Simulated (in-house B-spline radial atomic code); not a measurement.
# Cf⁵¹⁺: excited configurations in jj coupling

Aim: the energies of several excited configurations of Cf⁵¹⁺ above a reference configuration, each from its own self-consistent run.

Method: Dirac-Hartree-Fock, average of configuration, Fermi nucleus, basis-set limit. Code: in-house B-spline radial atomic code version 1.

## 1. What is computed

| Quantity | Value |
| --- | --- |
| element | californium (Z = 98) |
| charge | +51 |
| electrons | 47 |
| configuration | 1s2 2s2 2p6 3s2 3p6 3d10 4s2 4p6 4d10 4f-1 |
| Hamiltonian | Dirac-Coulomb |
| nucleus | Fermi, rms radius 5.843 fm |

In configurations, a minus sign after the shell means j = l − 1/2 and a plus sign j = l + 1/2; the count of electrons follows.

Input settings:

```ini
Z = 98
electrons = 47.0
configuration = 1s2 2s2 2p6 3s2 3p6 3d10 4s2 4p6 4d10 4f-1
hamiltonian = dirac
method = hf
spin_polarised = False
nucleus = fermi
rms_radius = 5.843482606682491
mass_number = 251
atomic_mass = 251.079587171
speed_of_light = 137.035999084
```

The reference is known from an earlier run: -31272.657566 hartree in all. Up to eight levels, counted from the top:

| orbital | occupation | energy (eV) | <r> (bohr) |
| --- | --- | --- | --- |
| 3d3/2 | 4 | -6998.69 | 0.1230 |
| 3d5/2 | 6 | -6749.85 | 0.1284 |
| 4s1/2 | 2 | -4066.42 | 0.2737 |
| 4p1/2 | 2 | -3879.35 | 0.2694 |
| 4p3/2 | 4 | -3479.99 | 0.2986 |
| 4d3/2 | 4 | -3189.42 | 0.2874 |
| 4d5/2 | 6 | -3109.28 | 0.2957 |
| 4f5/2 | 1 | -2787.53 | 0.2674 |

## 2. 1s2 2s2 2p6 3s2 3p6 3d10 4s2 4p6 4d10 5g+1

Settings: those of step 1 with these lines changed.

```diff
@@ -2,3 +2,3 @@
 electrons = 47.0
-configuration = 1s2 2s2 2p6 3s2 3p6 3d10 4s2 4p6 4d10 4f-1
+configuration = 1s2 2s2 2p6 3s2 3p6 3d10 4s2 4p6 4d10 5g+1
 hamiltonian = dirac
```

Results of the run (chosen fields of its result record, rounded):

```text
{
  "status": "converged",
  "scf [iteration, energy, orbital gradient]": [
    [1, -31093.5132747, 11.7],
    [2, -31223.102179, 1.17],
    [3, -31225.8586341, 0.489],
    [4, -31226.343189, 0.206],
    [5, -31226.4443663, 0.0326],
    [6, -31226.4470066, 0.000357],
    [7, -31226.4470068, 1.41e-05],
    [8, -31226.4470068, 2.04e-07]
  ],
  "energy [hartree]": {"total": -31226.4470068, "kinetic": 40067.1447367, "nuclear": -77534.0891305, "coulomb": 6659.11227911, "exact_exchange": -418.61489202},
  "breit [hartree]": {"gaunt": 51.93562, "retardation": -5.366503, "frequency_dependence": -1.371597},
  "qed [hartree]": {"self_energy": 44.81907, "uehling": -12.37426, "wichmann_kroll": 0.7048919},
  "recoil [hartree]": 0.03910432,
  "total_with_corrections [hartree]": -31148.0606779,
  "orbitals [hartree, bohr; first row names the columns]": [
    ["name", "occ", "eps", "<r>"],
    ["1s1/2", 2.0, -5090.31, 0.0124],
    ["2s1/2", 2.0, -1057.0733, 0.051146],
    ["2p1/2", 2.0, -1023.8357, 0.041065],
    ["2p3/2", 4.0, -830.1429, 0.052105],
    ["3s1/2", 2.0, -343.14006, 0.13256],
    ["3p1/2", 2.0, -328.16296, 0.12407],
    ["3p3/2", 4.0, -281.55175, 0.14299],
    ["3d3/2", 4.0, -258.67288, 0.12285],
    ["3d5/2", 6.0, -249.63544, 0.12831],
    ["4s1/2", 2.0, -150.37709, 0.27296],
    ["4p1/2", 2.0, -143.45483, 0.26852],
    ["4p3/2", 4.0, -128.74325, 0.29759],
    ["4d3/2", 4.0, -117.96652, 0.28621],
    ["4d5/2", 6.0, -115.16152, 0.29438],
    ["5g9/2", 1.0, -56.150584, 0.49032]
  ],
  "sum_r [bohr^k]": {"-1": 791.4104, "1": 8.438895, "2": 2.350471},
  "energy_minus_base [hartree]": 46.2105596,
  "energy_minus_base_with_corrections [hartree]": 46.1766504
}
```

Run time: 0.61 s. Hardware: 1 thread, shared host.

energy_minus_base is the energy less that of the reference run.

## 3. Run with 1s2 2s2 2p6 3s2 3p6 3d10 4s2 4p6 4d-4 4d+5 4f-1 7s1

Settings: those of step 2 with these lines changed.

```diff
@@ -2,3 +2,3 @@
 electrons = 47.0
-configuration = 1s2 2s2 2p6 3s2 3p6 3d10 4s2 4p6 4d10 5g+1
+configuration = 1s2 2s2 2p6 3s2 3p6 3d10 4s2 4p6 4d-4 4d+5 4f-1 7s1
 hamiltonian = dirac
```

From the record:

```text
{
  "status": "converged",
  "scf [iteration, energy, orbital gradient]": [
    [1, -31056.6925723, 12.0],
    [2, -31191.2481283, 1.54],
    [3, -31194.3390233, 0.635],
    [4, -31194.8780993, 0.262],
    [5, -31194.9886872, 0.0458],
    [6, -31194.9918259, 0.000439],
    [7, -31194.9918262, 1.19e-05],
    [8, -31194.9918262, 1.08e-07]
  ],
  "energy [hartree]": {"total": -31194.9918262, "kinetic": 40042.4032725, "nuclear": -77438.0484753, "coulomb": 6615.5637321, "exact_exchange": -414.910355446},
  "breit [hartree]": {"gaunt": 51.90871, "retardation": -5.358955, "frequency_dependence": -1.369473},
  "qed [hartree]": {"self_energy": 44.83797, "uehling": -12.38192, "wichmann_kroll": 0.7052994},
  "recoil [hartree]": 0.03900138,
  "total_with_corrections [hartree]": -31116.6111958,
  "orbitals [hartree, bohr; first row names the columns]": [
    ["name", "occ", "eps", "<r>"],
    ["1s1/2", 2.0, -5091.3842, 0.0124],
    ["2s1/2", 2.0, -1058.0849, 0.05114],
    ["2p1/2", 2.0, -1024.8957, 0.041062],
    ["2p3/2", 4.0, -831.11658, 0.052096],
    ["3s1/2", 2.0, -343.92684, 0.13255],
    ["3p1/2", 2.0, -329.00562, 0.12407],
    ["3p3/2", 4.0, -282.31054, 0.14297],
    ["3d3/2", 4.0, -259.58652, 0.12288],
    ["3d5/2", 6.0, -250.35603, 0.12845],
    ["4s1/2", 2.0, -151.18483, 0.27295],
    ["4p1/2", 2.0, -144.38292, 0.26852],
    ["4p3/2", 4.0, -129.45087, 0.29761],
    ["4d3/2", 4.0, -118.97381, 0.28605],
    ["4d5/2", 5.0, -115.97832, 0.29414],
    ["4f5/2", 1.0, -104.2935, 0.26581],
    ["7s1/2", 1.0, -36.533987, 1.0709]
  ],
  "sum_r [bohr^k]": {"-1": 790.4306, "1": 8.989824, "2": 3.343298},
  "energy_minus_base [hartree]": 77.6657402,
  "energy_minus_base_with_corrections [hartree]": 77.6261325
}
```

Run time: 0.68 s. Hardware: 1 thread, shared host.

## 4. 1s2 2s2 2p6 3s2 3p6 3d10 4s2 4p6 4d-3 4d+6 4f+1 6g-1

Settings: those of step 3 with these lines changed.

```diff
@@ -2,3 +2,3 @@
 electrons = 47.0
-configuration = 1s2 2s2 2p6 3s2 3p6 3d10 4s2 4p6 4d-4 4d+5 4f-1 7s1
+configuration = 1s2 2s2 2p6 3s2 3p6 3d10 4s2 4p6 4d-3 4d+6 4f+1 6g-1
 hamiltonian = dirac
```

From the record:

```text
{
  "status": "converged",
  "scf [iteration, energy, orbital gradient]": [
    [1, -31055.4981507, 11.7],
    [2, -31190.0748723, 1.54],
    [3, -31193.1544652, 0.638],
    [4, -31193.6920276, 0.264],
    [5, -31193.802448, 0.0456],
    [6, -31193.8055644, 0.00044],
    [7, -31193.8055647, 1.38e-05],
    [8, -31193.8055647, 1.62e-07]
  ],
  "energy [hartree]": {"total": -31193.8055647, "kinetic": 40027.239068, "nuclear": -77431.8384707, "coulomb": 6625.55520172, "exact_exchange": -414.761363717},
  "breit [hartree]": {"gaunt": 51.81544, "retardation": -5.355113, "frequency_dependence": -1.372505},
  "qed [hartree]": {"self_energy": 44.82226, "uehling": -12.37501, "wichmann_kroll": 0.7049334},
  "recoil [hartree]": 0.03902188,
  "total_with_corrections [hartree]": -31115.5265447,
  "orbitals [hartree, bohr; first row names the columns]": [
    ["name", "occ", "eps", "<r>"],
    ["1s1/2", 2.0, -5091.363, 0.0124],
    ["2s1/2", 2.0, -1057.9717, 0.051138],
    ["2p1/2", 2.0, -1024.737, 0.041057],
    ["2p3/2", 4.0, -831.05713, 0.052094],
    ["3s1/2", 2.0, -343.69817, 0.13253],
    ["3p1/2", 2.0, -328.70539, 0.12403],
    ["3p3/2", 4.0, -282.13298, 0.14297],
    ["3d3/2", 4.0, -259.15687, 0.12296],
    ["3d5/2", 6.0, -250.28726, 0.1283],
    ["4s1/2", 2.0, -150.88119, 0.27297],
    ["4p1/2", 2.0, -143.75986, 0.26856],
    ["4p3/2", 4.0, -129.30423, 0.29752],
    ["4d3/2", 3.0, -118.51461, 0.28605],
    ["4d5/2", 6.0, -115.79747, 0.29416],
    ["4f7/2", 1.0, -103.12983, 0.26934],
    ["6g7/2", 1.0, -38.992395, 0.80016]
  ],
  "sum_r [bohr^k]": {"-1": 790.3671, "1": 8.729961, "2": 2.798127},
  "energy_minus_base [hartree]": 78.8520017,
  "energy_minus_base_with_corrections [hartree]": 78.7107836
}
```

Wall time 0.78 s (1 thread, shared host).

Radial density 4πr²n(r) and radial functions P(r) = rR(r):

```
r (bohr)      4πr²n    4d5/2   4f7/2    6g7/2
 0.00126      42.74   0.0001  0.0000   0.0000
 0.00190      67.26   0.0003  0.0000   0.0000
 0.00285      98.67   0.0010  0.0000   0.0000
 0.00427      131.8   0.0031  0.0000   0.0000
 0.00640      154.8   0.0094  0.0001   0.0000
 0.00960      154.5   0.0276  0.0005   0.0000
  0.0144      138.9   0.0772  0.0023   0.0000
  0.0216      147.0   0.2003  0.0097   0.0001
  0.0324      185.9   0.4638  0.0377   0.0009
  0.0486      180.0   0.9006  0.1317   0.0048
  0.0729      157.2   1.3102  0.3952   0.0236
   0.109      181.9   1.0599  0.9528   0.0980
   0.164      103.2  -0.4005  1.7321   0.3309
   0.246      89.42  -1.9632  2.0747   0.7783
   0.369      50.10  -1.6976  1.3845   0.9685
   0.553      3.176  -0.4750  0.3938  -0.1230
   0.830      1.827  -0.0303  0.0304  -1.3475
    1.24     0.3619  -0.0002  0.0003  -0.6016
    1.87   0.001034   0.0000  0.0000  -0.0322
    2.80  1.032e-08   0.0000  0.0000  -0.0001
```

Clear maxima of the radial density (full grid of the record): 0.0078, 0.040, 0.11, 0.25, 0.83 bohr.

## 5. Configuration 1s2 2s2 2p6 3s2 3p6 3d10 4s2 4p6 4d-4 4d+5 4f-1 6d+1

Settings: those of step 4 with these lines changed.

```diff
@@ -2,3 +2,3 @@
 electrons = 47.0
-configuration = 1s2 2s2 2p6 3s2 3p6 3d10 4s2 4p6 4d-3 4d+6 4f+1 6g-1
+configuration = 1s2 2s2 2p6 3s2 3p6 3d10 4s2 4p6 4d-4 4d+5 4f-1 6d+1
 hamiltonian = dirac
```

From the record:

```text
{
  "status": "converged",
  "scf [iteration, energy, orbital gradient]": [
    [1, -31065.195513, 12.0],
    [2, -31199.0864853, 1.57],
    [3, -31202.283733, 0.648],
    [4, -31202.838003, 0.266],
    [5, -31202.9504496, 0.0471],
    [6, -31202.9537926, 0.000427],
    [7, -31202.9537929, 1.29e-05],
    [8, -31202.9537929, 1.37e-07]
  ],
  "energy [hartree]": {"total": -31202.9537929, "kinetic": 40043.9996244, "nuclear": -77462.7911913, "coulomb": 6630.83089378, "exact_exchange": -414.993119729},
  "breit [hartree]": {"gaunt": 51.90569, "retardation": -5.360588, "frequency_dependence": -1.370103},
  "qed [hartree]": {"self_energy": 44.81306, "uehling": -12.3745, "wichmann_kroll": 0.704905},
  "recoil [hartree]": 0.03898057,
  "total_with_corrections [hartree]": -31124.5963505,
  "orbitals [hartree, bohr; first row names the columns]": [
    ["name", "occ", "eps", "<r>"],
    ["1s1/2", 2.0, -5091.0398, 0.0124],
    ["2s1/2", 2.0, -1057.7023, 0.051141],
    ["2p1/2", 2.0, -1024.5177, 0.041062],
    ["2p3/2", 4.0, -830.74601, 0.052096],
    ["3s1/2", 2.0, -343.57431, 0.13256],
    ["3p1/2", 2.0, -328.65579, 0.12408],
    ["3p3/2", 4.0, -281.9715, 0.14299],
    ["3d3/2", 4.0, -259.23363, 0.12289],
    ["3d5/2", 6.0, -250.01499, 0.12846],
    ["4s1/2", 2.0, -150.87833, 0.27303],
    ["4p1/2", 2.0, -144.08118, 0.26858],
    ["4p3/2", 4.0, -129.16082, 0.29769],
    ["4d3/2", 4.0, -118.6778, 0.28615],
    ["4d5/2", 5.0, -115.69552, 0.2942],
    ["4f5/2", 1.0, -103.99346, 0.26592],
    ["6d5/2", 1.0, -44.497049, 0.82463]
  ],
  "sum_r [bohr^k]": {"-1": 790.6829, "1": 8.745307, "2": 2.831496},
  "energy_minus_base [hartree]": 69.7037735,
  "energy_minus_base_with_corrections [hartree]": 69.6409778
}
```

It took 0.69 s on 1 thread, shared host.

## 6. 1s2 2s2 2p6 3s2 3p6 3d10 4s2 4p6 4d-3 4d+6 4f-1 6f+1

Settings: those of step 5 with these lines changed.

```diff
@@ -2,3 +2,3 @@
 electrons = 47.0
-configuration = 1s2 2s2 2p6 3s2 3p6 3d10 4s2 4p6 4d-4 4d+5 4f-1 6d+1
+configuration = 1s2 2s2 2p6 3s2 3p6 3d10 4s2 4p6 4d-3 4d+6 4f-1 6f+1
 hamiltonian = dirac
```

From the record:

```text
{
  "status": "converged",
  "scf [iteration, energy, orbital gradient]": [
    [1, -31058.4625206, 11.7],
    [2, -31193.2063505, 1.56],
    [3, -31196.2828643, 0.646],
    [4, -31196.8203104, 0.267],
    [5, -31196.9307743, 0.0465],
    [6, -31196.9338899, 0.000447],
    [7, -31196.9338903, 1.24e-05],
    [8, -31196.9338903, 1.37e-07]
  ],
  "energy [hartree]": {"total": -31196.9338903, "kinetic": 40031.7301401, "nuclear": -77441.3320562, "coulomb": 6627.35842872, "exact_exchange": -414.690402921},
  "breit [hartree]": {"gaunt": 51.84693, "retardation": -5.357752, "frequency_dependence": -1.372022},
  "qed [hartree]": {"self_energy": 44.8189, "uehling": -12.3748, "wichmann_kroll": 0.704921},
  "recoil [hartree]": 0.03897353,
  "total_with_corrections [hartree]": -31118.628739,
  "orbitals [hartree, bohr; first row names the columns]": [
    ["name", "occ", "eps", "<r>"],
    ["1s1/2", 2.0, -5091.2623, 0.0124],
    ["2s1/2", 2.0, -1057.8637, 0.051138],
    ["2p1/2", 2.0, -1024.632, 0.041057],
    ["2p3/2", 4.0, -830.94742, 0.052094],
    ["3s1/2", 2.0, -343.63568, 0.13255],
    ["3p1/2", 2.0, -328.6947, 0.12407],
    ["3p3/2", 4.0, -282.045, 0.14299],
    ["3d3/2", 4.0, -259.19971, 0.12305],
    ["3d5/2", 6.0, -250.14477, 0.12828],
    ["4s1/2", 2.0, -150.90431, 0.27301],
    ["4p1/2", 2.0, -143.85871, 0.26857],
    ["4p3/2", 4.0, -129.30099, 0.2976],
    ["4d3/2", 3.0, -118.67368, 0.28596],
    ["4d5/2", 6.0, -115.73479, 0.29435],
    ["4f5/2", 1.0, -103.87757, 0.26577],
    ["6f7/2", 1.0, -41.41461, 0.82697]
  ],
  "sum_r [bohr^k]": {"-1": 790.4639, "1": 8.754929, "2": 2.847461},
  "energy_minus_base [hartree]": 75.7236761,
  "energy_minus_base_with_corrections [hartree]": 75.6085894
}
```

Run time: 0.74 s. Hardware: 1 thread, shared host.

## 7. 1s2 2s2 2p6 3s2 3p6 3d10 4s2 4p6 4d10 4f+1

Settings: those of step 6 with these lines changed.

```diff
@@ -2,3 +2,3 @@
 electrons = 47.0
-configuration = 1s2 2s2 2p6 3s2 3p6 3d10 4s2 4p6 4d-3 4d+6 4f-1 6f+1
+configuration = 1s2 2s2 2p6 3s2 3p6 3d10 4s2 4p6 4d10 4f+1
 hamiltonian = dirac
```

From the record:

```text
{
  "status": "converged",
  "scf [iteration, energy, orbital gradient]": [
    [1, -31137.0864416, 11.6],
    [2, -31268.0723522, 1.22],
    [3, -31271.1688714, 0.503],
    [4, -31271.7056499, 0.209],
    [5, -31271.8151288, 0.0352],
    [6, -31271.8182863, 0.000416],
    [7, -31271.8182865, 1.41e-05],
    [8, -31271.8182865, 1.63e-07]
  ],
  "energy [hartree]": {"total": -31271.8182865, "kinetic": 40109.6960049, "nuclear": -77679.637182, "coulomb": 6718.74651209, "exact_exchange": -420.623621499},
  "breit [hartree]": {"gaunt": 51.95876, "retardation": -5.374187, "frequency_dependence": -1.370849},
  "qed [hartree]": {"self_energy": 44.81259, "uehling": -12.37283, "wichmann_kroll": 0.7048099},
  "recoil [hartree]": 0.03899092,
  "total_with_corrections [hartree]": -31193.421004,
  "orbitals [hartree, bohr; first row names the columns]": [
    ["name", "occ", "eps", "<r>"],
    ["1s1/2", 2.0, -5088.7992, 0.0124],
    ["2s1/2", 2.0, -1055.4992, 0.051144],
    ["2p1/2", 2.0, -1022.2749, 0.041064],
    ["2p3/2", 4.0, -828.56855, 0.052103],
    ["3s1/2", 2.0, -341.63138, 0.13262],
    ["3p1/2", 2.0, -326.6181, 0.12413],
    ["3p3/2", 4.0, -280.1066, 0.14311],
    ["3d3/2", 4.0, -257.12076, 0.12293],
    ["3d5/2", 6.0, -248.18009, 0.12845],
    ["4s1/2", 2.0, -149.45498, 0.27372],
    ["4p1/2", 2.0, -142.4961, 0.26938],
    ["4p3/2", 4.0, -127.93582, 0.29859],
    ["4d3/2", 4.0, -117.07615, 0.28749],
    ["4d5/2", 6.0, -114.37318, 0.29555],
    ["4f7/2", 1.0, -101.59643, 0.27093]
  ],
  "sum_r [bohr^k]": {"-1": 792.8956, "1": 8.240774, "2": 2.182038},
  "energy_minus_base [hartree]": 0.839279862,
  "energy_minus_base_with_corrections [hartree]": 0.816324367
}
```

Run time: 0.56 s. Hardware: 1 thread, shared host.

## 8. The excitation energies

| net move | configuration | energy above the reference (eV) | with Breit, QED, recoil (eV) | largest <r> (bohr) |
| --- | --- | --- | --- | --- |
| 4f5/2 → 4f7/2 | 1s2 2s2 2p6 3s2 3p6 3d10 4s2 4p6 4d10 4f+1 | 22.838 | 22.213 | 0.299 |
| 4f5/2 → 5g9/2 | 1s2 2s2 2p6 3s2 3p6 3d10 4s2 4p6 4d10 5g+1 | 1257.45 | 1256.53 | 0.490 |
| 4d5/2 → 6d5/2 | 1s2 2s2 2p6 3s2 3p6 3d10 4s2 4p6 4d-4 4d+5 4f-1 6d+1 | 1896.74 | 1895.03 | 0.825 |
| 4d3/2 → 6f7/2 | 1s2 2s2 2p6 3s2 3p6 3d10 4s2 4p6 4d-3 4d+6 4f-1 6f+1 | 2060.55 | 2057.41 | 0.827 |
| 4d5/2 → 7s | 1s2 2s2 2p6 3s2 3p6 3d10 4s2 4p6 4d-4 4d+5 4f-1 7s1 | 2113.39 | 2112.31 | 1.07 |
| 4d3/2, 4f5/2 → 4f7/2, 6g7/2 | 1s2 2s2 2p6 3s2 3p6 3d10 4s2 4p6 4d-3 4d+6 4f+1 6g-1 | 2145.67 | 2141.83 | 0.800 |

**Reading.** The energies run from 22.838 eV (4f5/2 → 4f7/2) to 2145.67 eV (4d3/2, 4f5/2 → 4f7/2, 6g7/2). Two partly filled shells share a symmetry and can mix in the average, which may lower the energy, for: 4d5/2 → 6d5/2. These are averages over configurations, without correlation, not spectroscopic levels.
